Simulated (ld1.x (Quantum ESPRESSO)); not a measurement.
**Zn: generating and testing an ultrasoft potential**

Do these settings give a usable potential? It is generated, then checked for transferability, scattering, ghosts and hardness.

Method: ld1.x (Quantum ESPRESSO) 7.5, PBE, scalar-relativistic.

## (1) Settings

Typed settings, in words:

```
element                 : zinc (Zn, Z = 30)
type                    : ultrasoft
frozen core             : [Ne]
valence charge          : 20
reference configuration : 3s2 3p6 3d10 4s2 4p0
partial waves           : 3s (bound): rcut 0.90, rcutus 1.05 bohr; 4s (bound): rcut 0.90, rcutus 1.05 bohr; 3p (bound): rcut 1.30, rcutus 1.60 bohr; 4p (bound, empty): rcut 1.30, rcutus 1.60 bohr; 3d (bound): rcut 0.90, rcutus 1.20 bohr; 3d channel at -0.2 Ry: rcut 0.90, rcutus 1.20 bohr
local potential         : all-electron potential smoothed inside 1.20 bohr (lloc = -1)
core correction         : not asked for
augmentation charge     : PSQ, radius 0.85 bohr
```

The nodes and maxima of the atom's own shells, from an earlier all-electron run, set the scale for the radii.

All-electron outer shells of the reference configuration (PBE, scalar-relativistic, ld1.x):

| shell | level (eV) | outermost node (bohr) | outermost maximum (bohr) |
| --- | --- | --- | --- |
| 2s | -1158.33 | 0.07 | 0.19 |
| 2p | -1004.03 | – | 0.15 |
| 3s | -129.23 | 0.28 | 0.59 |
| 3p | -83.40 | 0.25 | 0.59 |
| 3d | -10.14 | – | 0.57 |
| 4s | -5.98 | 0.85 | 2.09 |
| 4p | -1.12 | 0.92 | 3.08 |

## (2) Generation

Zn.in reads:

```
 &input
   title='Zn', zed=30., rel=1, dft='PBE', iswitch=3,
   config='[Ar] 3d10 4s2 4p0',
   nld=3, rlderiv=1.75, eminld=-11.0, emaxld=5.0, deld=0.04
 /
 &inputp
   pseudotype=3, tm=.true., lloc=-1, rcloc=1.20,
   nlcc=.false.,
   which_augfun='PSQ', rmatch_augfun=0.85,
   file_pseudopw='Zn.UPF', file_wfcaegen='ae.wfc', file_wfcncgen='nc.wfc', file_beta='beta', file_chi='chi', file_wfcusgen='us.wfc'
 /
6
3S  1  0   2.00   0.00  0.90  1.05  0.0
4S  2  0   2.00   0.00  0.90  1.05  0.0
3P  2  1   6.00   0.00  1.30  1.60  0.0
4P  3  1   0.00   0.00  1.30  1.60  0.0
3D  3  2  10.00   0.00  0.90  1.20  0.0
3D  3  2   0.00  -0.20  0.90  1.20  0.0
 &test
   configts(1)='3s2 3p6 3d10 4s2 4p0'
 /
```

The run is started by

```bash
$ ld1.x < Zn.in > Zn.out
```

The output, Zn.out (without the banner and most projector matrices):

```text
     Program LD1 v.7.5
     --------------------------- All-electron run ----------------------------

     Zn
     scalar relativistic calculation

     atomic number is 30.00
     dft =PBE   lsd =0 sic =0 latt =0  beta=0.20 tr2=1.0E-14
     Exchange-correlation= PBE
                           (   1   4   3   4   0   0   0)
     mesh =1201 r(mesh) =  99.36527 a.u. xmin = -7.00 dx = 0.01250
     1 Ry =  13.60569312 eV, c = 137.03599908

     n l     nl                  e(Ry)          e(Ha)          e(eV)
     1 0     1S 1( 2.00)      -700.1289      -350.0645     -9525.7391
     2 0     2S 1( 2.00)       -85.1358       -42.5679     -1158.3320
     2 1     2P 1( 6.00)       -73.7947       -36.8974     -1004.0284
     3 0     3S 1( 2.00)        -9.4984        -4.7492      -129.2320
     3 1     3P 1( 6.00)        -6.1299        -3.0650       -83.4022
     3 2     3D 1(10.00)        -0.7453        -0.3726       -10.1401
     4 0     4S 1( 2.00)        -0.4394        -0.2197        -5.9784
     4 1     4P 1( 0.00)        -0.0820        -0.0410        -1.1157

     final scf error:  2.0E-15 reached in  27 iterations

     Etot =   -3592.040867 Ry,   -1796.020433 Ha,  -48872.205716 eV

     Ekin =    3649.231452 Ry,    1824.615726 Ha,   49650.323265 eV
     Encl =   -8655.752198 Ry,   -4327.876099 Ha, -117767.508157 eV
     Eh   =    1557.506062 Ry,     778.753031 Ha,   21190.949512 eV
     Exc  =    -143.026182 Ry,     -71.513091 Ha,   -1945.970336 eV

     normalization and overlap integrals

     s(1S/1S) =  1.000000  <r> =   0.0503  <r2> =    0.0034  r(max) =   0.0329
     s(2S/2S) =  1.000000  <r> =   0.2262  <r2> =    0.0604  r(max) =   0.1894
     s(2P/2P) =  1.000000  <r> =   0.1983  <r2> =    0.0482  r(max) =   0.1513
     s(3S/3S) =  1.000000  <r> =   0.6810  <r2> =    0.5360  r(max) =   0.5908
     s(3P/3P) =  1.000000  <r> =   0.7133  <r2> =    0.6015  r(max) =   0.5908
     s(3D/3D) =  1.000000  <r> =   0.9115  <r2> =    1.1324  r(max) =   0.5691
     s(4S/4S) =  1.000000  <r> =   2.6547  <r2> =    8.2934  r(max) =   2.0882
     s(4P/4P) =  1.000000  <r> =   4.3426  <r2> =   23.2889  r(max) =   3.0765

     ------------------------ End of All-electron run ------------------------

     --------------------- Generating US pseudopotential ---------------------

      Generating local potential from pseudized AE potential:
      Matching radius rcloc =   1.2000

      Local pseudo, rcloc= 1.190 Estimated cut-off energy=    17.63 Ry
      Wfc-us  3S rcutus= 1.050  Estimated cut-off energy=    48.21 Ry
      Wfc-us  4S rcutus= 1.050  Estimated cut-off energy=    96.14 Ry
      Wfc-us  3P rcutus= 1.606  Estimated cut-off energy=    34.21 Ry
      Wfc-us  4P rcutus= 1.606  Estimated cut-off energy=    26.29 Ry
      Wfc-us  3D rcutus= 1.190  Estimated cut-off energy=    81.84 Ry
      Wfc-us  3D rcutus= 1.190  Estimated cut-off energy=    86.10 Ry

     Q pseudized with Bessel functions
     Expected ecutrho=     542.4750 due to l1=  2   l2=  2

     ------------------- End of pseudopotential generation -------------------

     [... the all-electron block is printed once more ...]


     Computing logarithmic derivative in   1.74207
     Computing logarithmic derivative in   1.74207
     Computing the partial wave expansion
     R is outside the sphere for l=    0 j= 0.00
     R is outside the sphere for l=    0 j= 0.00
     R is outside the sphere for l=    1 j= 0.00
     R is outside the sphere for l=    1 j= 0.00
     R is outside the sphere for l=    2 j= 0.00
     R is outside the sphere for l=    2 j= 0.00

     ---------------------- Testing the pseudopotential ----------------------

     Zn
     scalar relativistic calculation

     atomic number is 30.00   valence charge is 20.00
     dft =PBE   lsd =0 sic =0 latt =0  beta=0.20 tr2=1.0E-14
     mesh =1201 r(mesh) =  99.36527 xmin = -7.00 dx = 0.01250

     n l     nl             e AE (Ry)        e PS (Ry)    De AE-PS (Ry)
     1 0     3S   1( 2.00)       -9.49837       -9.49832       -0.00006
     2 1     3P   1( 6.00)       -6.12995       -6.12990       -0.00005
     3 2     3D   1(10.00)       -0.74529       -0.74526       -0.00002
     2 0     4S   1( 2.00)       -0.43941       -0.43939       -0.00002
     3 1     4P   1( 0.00)       -0.08200       -0.08200       -0.00000

     eps = 9.9E-15  iter = 10

     Etot =   -3592.040867 Ry,   -1796.020433 Ha,  -48872.205716 eV
     Etotps =  -452.829065 Ry,    -226.414532 Ha,   -6161.053290 eV

     Ekin =      94.158797 Ry,      47.079398 Ha,    1281.095691 eV
     Encl =    -961.836609 Ry,    -480.918305 Ha,  -13086.453741 eV
     Ehrt =     401.352364 Ry,     200.676182 Ha,    5460.677095 eV
     Ecxc =     -41.361310 Ry,     -20.680655 Ha,    -562.749293 eV
     Epseu=      54.857695 Ry,      27.428847 Ha,     746.376958 eV

     ---------------------- End of pseudopotential test ----------------------
```

Wall time 2.9 s (1 thread of Intel Xeon Platinum 8488C, shared host). This counts the later configuration tests of the new file too.

Partial waves on a coarse radial grid (AE all-electron, PS pseudo):

```
r (bohr)    4s AE    4s PS    3s AE   3s PS
   0.080   0.0500  -0.1579  -0.2086  0.3810
   0.160   0.1671  -0.2956  -0.7229  0.7340
   0.240   0.0606  -0.3966  -0.3077  1.0343
   0.320  -0.1011  -0.4510   0.3612  1.2631
   0.400  -0.2211  -0.4570   0.9041  1.4099
   0.480  -0.2739  -0.4196   1.2240  1.4731
   0.560  -0.2669  -0.3494   1.3470  1.4596
   0.640  -0.2173  -0.2586   1.3328  1.3828
   0.720  -0.1418  -0.1587   1.2376  1.2612
   0.800  -0.0533  -0.0580   1.1027  1.1140
   0.880   0.0391   0.0387   0.9551  0.9595
   0.960   0.1296   0.1298   0.8107  0.8115
   1.040   0.2147   0.2147   0.6779  0.6779
   1.120   0.2923   0.2923   0.5605  0.5605
   1.200   0.3616   0.3616   0.4595  0.4595
   1.280   0.4224   0.4224   0.3740  0.3740
   1.360   0.4747   0.4747   0.3028  0.3028
   1.440   0.5191   0.5191   0.2441  0.2441
   1.520   0.5562   0.5562   0.1960  0.1960
   1.600   0.5864   0.5864   0.1570  0.1570
   1.680   0.6106   0.6106   0.1254  0.1254
   1.760   0.6292   0.6292   0.0999  0.0999
   1.840   0.6429   0.6429   0.0795  0.0795
   1.920   0.6521   0.6521   0.0631  0.0631
   2.000   0.6575   0.6575   0.0501  0.0501
   2.080   0.6595   0.6595   0.0397  0.0397
```

## (3) Testing the new file in other configurations

Zn.test.in reads:

```
 &input
   title='Zn', zed=30., rel=1, dft='PBE', iswitch=2,
   config='[Ar] 3d10 4s2 4p0'
 /
 &test
   file_pseudo='Zn.UPF', nconf=8,
   configts(1)='3s2 3p6 3d10 4s2 4p0',
   configts(2)='3s2 3p6 3d10 4s1 4p0',
   configts(3)='3s2 3p6 3d10 4s0 4p0',
   configts(4)='3s2 3p6 3d9 4s0 4p0',
   configts(5)='3s2 3p6 3d9 4s2 4p1',
   configts(6)='3s2 3p6 3d9 4s2 4p0',
   configts(7)='3s2 3p6 3d10 4s0 4p1',
   configts(8)='3s2 3p6 3d10 4s1.5 4p0'
 /
```

The run is started by

```bash
$ ld1.x < Zn.test.in > Zn.test.out
```

Zn.test.out, the pseudopotential blocks, each with the warnings that came before it:

```text
     ---------------------- Testing the pseudopotential ----------------------

     Zn
     scalar relativistic calculation

     atomic number is 30.00   valence charge is 20.00
     dft =PBE   lsd =0 sic =0 latt =0  beta=0.20 tr2=1.0E-14
     mesh =1201 r(mesh) =  99.36527 xmin = -7.00 dx = 0.01250

     n l     nl             e AE (Ry)        e PS (Ry)    De AE-PS (Ry)
     1 0     3S   1( 2.00)       -9.49837       -9.49832       -0.00006
     2 1     3P   1( 6.00)       -6.12995       -6.12990       -0.00005
     3 2     3D   1(10.00)       -0.74529       -0.74526       -0.00002
     2 0     4S   1( 2.00)       -0.43941       -0.43939       -0.00002
     3 1     4P   1( 0.00)       -0.08200       -0.08200       -0.00000

     eps = 9.8E-15  iter = 10

     Etot =   -3592.040867 Ry,   -1796.020433 Ha,  -48872.205716 eV
     Etotps =  -452.829065 Ry,    -226.414532 Ha,   -6161.053290 eV

     Ekin =      94.158797 Ry,      47.079398 Ha,    1281.095691 eV
     Encl =    -961.836609 Ry,    -480.918305 Ha,  -13086.453741 eV
     Ehrt =     401.352364 Ry,     200.676182 Ha,    5460.677095 eV
     Ecxc =     -41.361310 Ry,     -20.680655 Ha,    -562.749293 eV
     Epseu=      54.857695 Ry,      27.428847 Ha,     746.376958 eV

     ---------------------- End of pseudopotential test ----------------------

     ---------------------- Testing the pseudopotential ----------------------

     Zn
     [...]
     n l     nl             e AE (Ry)        e PS (Ry)    De AE-PS (Ry)
     1 0     3S   1( 2.00)      -10.20896      -10.20864       -0.00031
     2 1     3P   1( 6.00)       -6.84159       -6.84136       -0.00023
     3 2     3D   1(10.00)       -1.45234       -1.45222       -0.00012
     2 0     4S   1( 1.00)       -1.02881       -1.02895        0.00015
     3 1     4P   1( 0.00)       -0.57164       -0.57141       -0.00023

     eps = 1.6E-15  iter =  9

     Etot =   -3591.314101 Ry,   -1795.657050 Ha,  -48862.317563 eV
     Etotps =  -452.102169 Ry,    -226.051084 Ha,   -6151.163370 eV
     dEtot_ae =       0.726766 Ry
     dEtot_ps =       0.726896 Ry,   Delta E=      -0.000130 Ry

     [...]
     ---------------------- End of pseudopotential test ----------------------

     ---------------------- Testing the pseudopotential ----------------------

     Zn
     [...]
     n l     nl             e AE (Ry)        e PS (Ry)    De AE-PS (Ry)
     1 0     3S   1( 2.00)      -11.03312      -11.03263       -0.00049
     2 1     3P   1( 6.00)       -7.66650       -7.66624       -0.00026
     3 2     3D   1(10.00)       -2.26787       -2.26772       -0.00015
     2 0     4S   1( 0.00)       -1.69262       -1.69328        0.00066
     3 1     4P   1( 0.00)       -1.15083       -1.15009       -0.00073

     eps = 3.1E-15  iter =  9

     Etot =   -3589.958585 Ry,   -1794.979293 Ha,  -48843.874834 eV
     Etotps =  -450.746146 Ry,    -225.373073 Ha,   -6132.713736 eV
     dEtot_ae =       2.082281 Ry
     dEtot_ps =       2.082919 Ry,   Delta E=      -0.000637 Ry

     [...]
     ---------------------- End of pseudopotential test ----------------------

     Warning: n=3, l=1 expected 1 nodes, found 0
     ---------------------- Testing the pseudopotential ----------------------

     Zn
     [...]
     n l     nl             e AE (Ry)        e PS (Ry)    De AE-PS (Ry)
     1 0     3S   1( 2.00)      -12.57409      -12.57495        0.00087
     2 1     3P   1( 6.00)       -9.19206       -9.19275        0.00069
     3 2     3D   1( 9.00)       -3.72772       -3.72697       -0.00074
     2 0     4S   1( 0.00)       -2.61361       -2.61386        0.00025
     3 1     4P   1( 0.00)       -1.95828       -1.95828        0.00000

     eps = 3.1E-16  iter =  9

     Etot =   -3586.979404 Ry,   -1793.489702 Ha,  -48803.341013 eV
     Etotps =  -447.767201 Ry,    -223.883600 Ha,   -6092.183124 eV
     dEtot_ae =       5.061462 Ry
     dEtot_ps =       5.061864 Ry,   Delta E=      -0.000401 Ry

     [...]
     ---------------------- End of pseudopotential test ----------------------

     ---------------------- Testing the pseudopotential ----------------------

     Zn
     [...]
     n l     nl             e AE (Ry)        e PS (Ry)    De AE-PS (Ry)
     1 0     3S   1( 2.00)      -10.15994      -10.16089        0.00095
     2 1     3P   1( 6.00)       -6.77861       -6.77947        0.00086
     3 2     3D   1( 9.00)       -1.33743       -1.33621       -0.00122
     2 0     4S   1( 2.00)       -0.63629       -0.63584       -0.00045
     3 1     4P   1( 1.00)       -0.19071       -0.19090        0.00019

     eps = 1.7E-15  iter = 13

     Etot =   -3591.140966 Ry,   -1795.570483 Ha,  -48859.961944 eV
     Etotps =  -451.929528 Ry,    -225.964764 Ha,   -6148.814466 eV
     dEtot_ae =       0.899901 Ry
     dEtot_ps =       0.899537 Ry,   Delta E=       0.000364 Ry

     [...]
     ---------------------- End of pseudopotential test ----------------------

     ---------------------- Testing the pseudopotential ----------------------

     Zn
     [...]
     n l     nl             e AE (Ry)        e PS (Ry)    De AE-PS (Ry)
     1 0     3S   1( 2.00)      -10.75763      -10.75965        0.00202
     2 1     3P   1( 6.00)       -7.37658       -7.37837        0.00179
     3 2     3D   1( 9.00)       -1.93404       -1.93479        0.00075
     2 0     4S   1( 2.00)       -1.16804       -1.16771       -0.00033
     3 1     4P   1( 0.00)       -0.65977       -0.65977        0.00000

     eps = 8.3E-15  iter = 14

     Etot =   -3590.725187 Ry,   -1795.362593 Ha,  -48854.304978 eV
     Etotps =  -451.513026 Ry,    -225.756513 Ha,   -6143.147674 eV
     dEtot_ae =       1.315680 Ry
     dEtot_ps =       1.316039 Ry,   Delta E=      -0.000359 Ry

     [...]
     ---------------------- End of pseudopotential test ----------------------

     ---------------------- Testing the pseudopotential ----------------------

     Zn
     [...]
     n l     nl             e AE (Ry)        e PS (Ry)    De AE-PS (Ry)
     1 0     3S   1( 2.00)      -10.34465      -10.34550        0.00086
     2 1     3P   1( 6.00)       -6.97744       -6.97872        0.00128
     3 2     3D   1(10.00)       -1.58374       -1.58389        0.00016
     2 0     4S   1( 0.00)       -1.11084       -1.11216        0.00131
     3 1     4P   1( 1.00)       -0.63824       -0.63768       -0.00055

     eps = 4.7E-15  iter = 12

     Etot =   -3590.849298 Ry,   -1795.424649 Ha,  -48855.993599 eV
     Etotps =  -451.636245 Ry,    -225.818123 Ha,   -6144.824159 eV
     dEtot_ae =       1.191569 Ry
     dEtot_ps =       1.192819 Ry,   Delta E=      -0.001251 Ry

     [...]
     ---------------------- End of pseudopotential test ----------------------

     ---------------------- Testing the pseudopotential ----------------------

     Zn
     [...]
     n l     nl             e AE (Ry)        e PS (Ry)    De AE-PS (Ry)
     1 0     3S   1( 2.00)       -9.83764       -9.83745       -0.00019
     2 1     3P   1( 6.00)       -6.46974       -6.46959       -0.00015
     3 2     3D   1(10.00)       -1.08333       -1.08326       -0.00008
     2 0     4S   1( 1.50)       -0.72323       -0.72327        0.00003
     3 1     4P   1( 0.00)       -0.31180       -0.31171       -0.00009

     eps = 4.9E-15  iter =  9

     Etot =   -3591.751244 Ry,   -1795.875622 Ha,  -48868.265197 eV
     Etotps =  -452.539403 Ry,    -226.269702 Ha,   -6157.112246 eV
     dEtot_ae =       0.289623 Ry
     dEtot_ps =       0.289661 Ry,   Delta E=      -0.000039 Ry

     [...]
     ---------------------- End of pseudopotential test ----------------------
```

Excitation and ionisation energies from 3s2 3p6 3d10 4s2 4p0, with the error of the potential. A star marks tests that logged a warning.

```csv
valence configuration,charge,ΔE all-electron (eV),error AE − PS (meV)
3s2 3p6 3d10 4s1 4p0,+1,9.888,-1.8
3s2 3p6 3d10 4s0 4p0,+2,28.331,-8.7
3s2 3p6 3d9 4s0 4p0 *,+3,68.865,-5.5
3s2 3p6 3d9 4s2 4p1,0,12.244,+5.0
3s2 3p6 3d9 4s2 4p0,+1,17.901,-4.9
3s2 3p6 3d10 4s0 4p1,+1,16.212,-17
3s2 3p6 3d10 4s1.5 4p0,+0.5,3.941,-0.5
```

## (4) Logarithmic derivatives

Taken from the files of the generation run. The phase is arctan(r·u′/u) with u = r·R, unwrapped, with energies in Ry. A pole is an energy at which the radial function vanishes at the test radius. The pseudo phase is shifted by a multiple of π to meet the all-electron one at the reference energy. Levels narrower than the energy grid can be missing from the poles. Left out: s, where the overlap operator is not positive , so their phases aren't trusted. The last column is the largest difference on the grid between −1 and +1 Ry.

```tsv
channel	radius (bohr)	reference (Ry)	poles AE	poles PS	window around the reference with phases within 0.05 rad (Ry)	largest difference near zero (rad)
p	1.74	-0.08	-6.00	-6.00	below 4.8	0.006
d	1.74	-0.75	-0.30	-0.30	the whole range	0.000
```

Phases (rad) along the scan:

```
E (Ry)    p AE    p PS    d AE    d PS
-11.00   1.386   1.385   1.401   1.401
-10.52   1.380   1.380   1.397   1.397
-10.04   1.375   1.374   1.393   1.393
 -9.56   1.368   1.367   1.389   1.389
 -9.08   1.360   1.359   1.385   1.385
 -8.60   1.351   1.349   1.380   1.380
 -8.12   1.339   1.337   1.374   1.374
 -7.64   1.322   1.321   1.368   1.368
 -7.16   1.294   1.292   1.362   1.362
 -6.68   1.219   1.217   1.355   1.355
 -6.20  -0.849  -0.850   1.347   1.347
 -5.72  -1.702  -1.702   1.338   1.338
 -5.24  -1.764  -1.765   1.327   1.327
 -4.76  -1.794  -1.796   1.315   1.315
 -4.28  -1.817  -1.819   1.301   1.301
 -3.80  -1.839  -1.840   1.283   1.283
 -3.32  -1.861  -1.862   1.260   1.260
 -2.84  -1.886  -1.887   1.230   1.230
 -2.36  -1.914  -1.915   1.184   1.184
 -1.88  -1.948  -1.949   1.102   1.101
 -1.40  -1.991  -1.992   0.888   0.887
 -0.92  -2.047  -2.047  -0.357  -0.357
 -0.44  -2.121  -2.122  -1.487  -1.487
  0.04  -2.228  -2.228  -1.694  -1.695
  0.52  -2.388  -2.389  -1.790  -1.790
  1.00  -2.639  -2.645  -1.860  -1.860
  1.48  -3.019  -3.039  -1.927  -1.927
  1.96  -3.480  -3.519  -2.004  -2.005
  2.44  -3.868  -3.915  -2.103  -2.104
  2.92  -4.125  -4.173  -2.245  -2.247
  3.40  -4.289  -4.336  -2.466  -2.470
  3.88  -4.399  -4.445  -2.821  -2.829
  4.36  -4.476  -4.523  -3.312  -3.323
  4.84  -4.533  -4.583  -3.769  -3.779
```

## (5) Cutoff and ghost test in a Bessel basis

This step uses the generator's waves and projectors in a separate script. Basis: spherical Bessel functions vanishing at 20 bohr, q² up to the cutoff; potential fixed at the reference.

No cutoffs are read. The overlap operator is not positive in s (lowest eigenvalue -0.242), so the test is not defined there. The ghost test is not conclusive.

## (6) What came out

| quantity | value |
| --- | --- |
| cutoffs | not determined |
| bound ghosts | not determined |
| largest test error (AE − PS) | -17 meV, for 3s2 3p6 3d10 4s0 4p1 |
| largest phase difference near zero energy, channels read | 0.006 rad |
| lowest eigenvalue of the overlap (Bessel basis) | -0.242 (s) |
| density cutoff estimated by the generator | 542 Ry |

What this shows: The overlap operator is not positive definite in s, so a plane-wave run would break down once the basis is large enough. The worst unpolarised test, 3s2 3p6 3d10 4s0 4p1, is off by 17 meV on 16.2 eV; by total energies transferability rates as good. No cutoffs are read. Ghosts could not be judged. Near zero energy the phases of the channels with partial waves that could be evaluated agree within 0.006 rad. These are tests on the free atom; a crystal test is still owed.
